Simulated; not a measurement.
# NbMoS4: the cost of one run

Computed with an electronic-structure code (DFT PBE, scalar-relativistic, plane waves, PAW, unless a step's input says otherwise).

**1. The starting structure**

It takes space group P-3m1 (No. 164, trigonal). The conventional cell has a = 3.497 Å, b = 3.497 Å, c = 12.143 Å, α = 90.00°, β = 90.00°, γ = 120.00°. Nb (site symmetry -3m) is surrounded by 6 S at 2.52 Å. Mo (site symmetry -3m) has 6 S at 2.52 Å as nearest neighbours. S (site symmetry 3m) is surrounded by 3 Mo at 2.52 Å. S (site symmetry 3m) has 3 Nb at 2.52 Å as nearest neighbours.

As a file:

```xyz
6
Lattice="3.4970 0.0000 0.0000 -1.7485 3.0285 0.0000 0.0000 0.0000 12.1433" Properties=species:S:1:pos:R:3 pbc="T T T"
Nb    0.0000    0.0000    6.0716
Mo    0.0000    0.0000    0.0000
S     0.0000    2.0190    1.5124
S     0.0000    2.0190    7.5841
S     1.7485    1.0095    4.5592
S     1.7485    1.0095   10.6308
```

The start is an ordering of an alloy on its end members' structure types: elements ordered on the sites of the NbS2 type, Nb/Mo on Nb (P-3m1, No. 164).

**2. The guess as it stands, on a coarse mesh**

input.yaml reads:

```yaml
crystal:
  lattice:
    - [3.49697254, 0.0, 0.0]
    - [-1.74848627, 3.02846706, 0.0]
    - [0.0, 0.0, 12.1432842]
  atoms:
    - { symbol: Nb, position: [0.0, 0.0, 0.5] }
    - { symbol: Mo, position: [0.0, 0.0, 0.0], spin: 1.0 }
    - { symbol: S, position: [0.33333333, 0.66666667, 0.12455] }
    - { symbol: S, position: [0.33333333, 0.66666667, 0.62455] }
    - { symbol: S, position: [0.66666667, 0.33333333, 0.37545] }
    - { symbol: S, position: [0.66666667, 0.33333333, 0.87545] }
basis:
  ecutwfc: 420
kpoints:
  mp_grid: { grid: [6, 6, 2] }
hamiltonian:
  xc: pbe
scf:
  occupations: { method: gaussian, width: 0.1 }
  lower_state_search: "off"
output:
  forces: true
  stress: true
  eigenvalues: true
  populations: true
magnetization:
  spin_polarized: true
```

Run with:

```
$ dft run input.yaml --threads 1 --pin off --max-ram 2560MiB --backend cpu --events-out ev --progress --plain --runs-dir out
```

Q: Estimate wall time and peak memory on 1 thread of Intel Xeon 6975P-C (Granite Rapids), shared host.

About 6.8 s, with a peak of 0.48 GiB.
